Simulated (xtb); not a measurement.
# GFN2-xTB run of CH4ClGeO (SMILES [CH3][Ge]([OH])[Cl])

Aim: an optimisation with harmonic vibrations of CH4ClGeO. 

The results are computed with xtb 6.7.1.

4 further runs of the same task are left out: 4 set aside as unsound or not needed.

### 1 The molecule

The species is CH4ClGeO (8 atoms), meant as a doublet with charge 0. SMILES: `[CH3][Ge]([OH])[Cl]`. All atoms were displaced at random from a relaxed shape. The run starts from this shape.

Bond lengths: C1–Ge2 1.924 Å, Ge2–O3 1.867 Å, Ge2–Cl4 2.179 Å, C1–H5 1.090 Å, C1–H6 1.106 Å, C1–H7 1.095 Å, O3–H8 0.873 Å. Angles: C1–Ge2–O3 102.8°, C1–Ge2–Cl4 109.2°, O3–Ge2–Cl4 104.2°, Ge2–C1–H5 112.0°, Ge2–C1–H6 112.5°, Ge2–C1–H7 110.6°, Ge2–O3–H8 110.1°, H5–C1–H6 103.9°, H5–C1–H7 105.6°, H6–C1–H7 112.0°.

### 2 An optimisation with harmonic vibrations at GFN2-xTB

input.inp

```
$thermo
   sthr=150
$end
```

in.coord

```
$coord angs
     0.0536940     1.1815780    -0.0433450  C
    -0.7063740    -0.5575910     0.2698200  Ge
     0.7632800    -1.5542660     0.8460500  O
    -1.2484420    -1.4588690    -1.6386710  Cl
     0.3938670     1.6504170     0.8799190  H
     0.9644750     1.1381920    -0.6698520  H
    -0.6982740     1.8613410    -0.4585460  H
     0.5744720    -2.4067240     0.8259010  H
$end
```

Launch:

```sh
$ xtb --pop -I input.inp --ohess normal --chrg 0 --uhf 1 -P 1 -- in.coord > out.txt
```

The log of the run:

```text
* xtb version 6.7.1
[...]
          :  # basis functions                  32          :
[...]
          :  # electrons                        25          :
[...]
          :  Hamiltonian                  GFN2-xTB          :
[...]
          :  net charge                          0          :
          :  unpaired electrons                  1          :
[...]
   *** convergence criteria satisfied after 14 iterations ***
[...]
   *** GEOMETRY OPTIMIZATION CONVERGED AFTER 11 ITERATIONS ***
[...]
   *** convergence criteria satisfied after 3 iterations ***
[...]
         ::                     SUMMARY                     ::
         :::::::::::::::::::::::::::::::::::::::::::::::::::::
         :: total energy             -14.773774164387 Eh    ::
         :: gradient norm              0.000455428459 Eh/a0 ::
         :: HOMO-LUMO gap              6.114336112454 eV    ::
         ::.................................................::
         :: SCC energy               -14.852239480788 Eh    ::
         :: -> isotropic ES            0.016817112235 Eh    ::
         :: -> anisotropic ES          0.000695870539 Eh    ::
         :: -> anisotropic XC          0.003126032160 Eh    ::
         :: -> dispersion             -0.004495665429 Eh    ::
         :: repulsion energy           0.078465316400 Eh    ::
         :: add. restraining           0.000000000000 Eh    ::
         :: total charge               0.000000000000 e     ::
         :::::::::::::::::::::::::::::::::::::::::::::::::::::
[...]
        13        1.0000           -0.3562718              -9.6947 (HOMO)
        14                         -0.1315745              -3.5803 (LUMO)
[...]
     #   Z          covCN         q      C6AA      α(0)
     1   6 C        3.627    -0.145    23.770     7.023
     2  32 Ge       2.439     0.334   219.600    29.346
     3   8 O        1.584    -0.483    22.572     6.411
     4  17 Cl       0.809    -0.226   106.192    15.764
     5   1 H        0.925     0.071     2.075     2.253
     6   1 H        0.925     0.078     2.000     2.211
     7   1 H        0.925     0.061     2.184     2.311
     8   1 H        0.807     0.309     0.693     1.307
[...]
     #   Z sym  total        # sym  WBO       # sym  WBO       # sym  WBO
 ---------------------------------------------------------------------------
     1   6 C    3.884 --     7 H    0.971     5 H    0.969     6 H    0.961
                             2 Ge   0.793     4 Cl   0.119
     2  32 Ge   3.140 --     3 O    1.187     4 Cl   1.063     1 C    0.793
     3   8 O    2.193 --     2 Ge   1.187     8 H    0.875
     4  17 Cl   1.249 --     2 Ge   1.063     1 C    0.119
     5   1 H    0.995 --     1 C    0.969
     6   1 H    0.994 --     1 C    0.961
     7   1 H    0.996 --     1 C    0.971
     8   1 H    0.904 --     3 O    0.875
 ---------------------------------------------------------------------------
[...]
molecular dipole:
                 x           y           z       tot (Debye)
 q only:       -0.073       0.444       0.544
   full:        0.042       0.451       0.584       1.879
molecular quadrupole (traceless):
[...]
 projected vibrational frequencies (cm⁻¹)
eigval :       -0.00    -0.00    -0.00    -0.00     0.00     0.00
eigval :       55.36   114.93   166.83   178.74   266.45   304.69
eigval :      408.72   497.39   644.23   674.88   711.94  1162.52
eigval :     1405.27  1411.18  3033.66  3062.96  3071.98  3662.56
 reduced masses (amu)
   1: 28.57   2: 24.73   3: 52.66   4: 50.83   5: 36.48   6: 30.50   7:  2.25   8: 22.98
   9: 17.93  10: 30.75  11:  5.92  12: 46.15  13: 21.20  14: 25.21  15:  4.45  16:  3.22
  17:  3.30  18:  2.60  19:  1.74  20:  1.75  21:  1.23  22:  2.00  23:  2.00  24:  1.89
[...]
         ::                  THERMODYNAMIC                  ::
         :::::::::::::::::::::::::::::::::::::::::::::::::::::
         :: total free energy         -14.758053673144 Eh   ::
         ::.................................................::
         :: total energy              -14.773774164471 Eh   ::
         :: zero point energy           0.047463992890 Eh   ::
         :: G(RRHO) w/o ZPVE           -0.031743501562 Eh   ::
         :: G(RRHO) contrib.            0.015720491328 Eh   ::
         :::::::::::::::::::::::::::::::::::::::::::::::::::::
[...]
          | TOTAL ENERGY              -14.773774164471 Eh   |
          | TOTAL ENTHALPY            -14.717986410132 Eh   |
          | TOTAL FREE ENERGY         -14.758053673144 Eh   |
          | GRADIENT NORM               0.000455032269 Eh/α |
[...]
```

Standard error:

```text
normal termination of xtb
```

Run time: 0.3 s. Hardware: 1 thread of Intel Xeon Platinum 8375C at 2.90GHz (Ice Lake), shared host.

### 3 Outcome

Level: GFN2-xTB.

| quantity | value |
| --- | --- |
| total energy at the end | -14.77377 Eh |
| dipole moment | 1.88 D |
| HOMO energy (partly filled) | -9.69 eV |
| LUMO energy | -3.58 eV |
| dispersion energy | -11.80 kJ/mol |
| mean polarisability (D4 model) | 66.6 bohr³ |
| lowest harmonic wavenumber | 55 cm⁻¹ |
| highest harmonic wavenumber | 3663 cm⁻¹ |
| zero-point energy | 124.6 kJ/mol |

In words: At the final geometry: Bond lengths: C1–Ge2 2.090 Å, Ge2–O3 1.786 Å, Ge2–Cl4 2.203 Å, C1–H5 1.082 Å, C1–H6 1.083 Å, C1–H7 1.082 Å, O3–H8 0.954 Å. Angles: C1–Ge2–O3 98.2°, C1–Ge2–Cl4 106.4°, O3–Ge2–Cl4 102.4°, Ge2–C1–H5 108.6°, Ge2–C1–H6 104.8°, Ge2–C1–H7 109.1°, Ge2–O3–H8 121.1°, H5–C1–H6 111.1°, H5–C1–H7 111.4°, H6–C1–H7 111.6°. All 18 modes are real, so the shape is a minimum at this level. Mulliken charges run from -0.48 on O3 to +0.33 on Ge2.
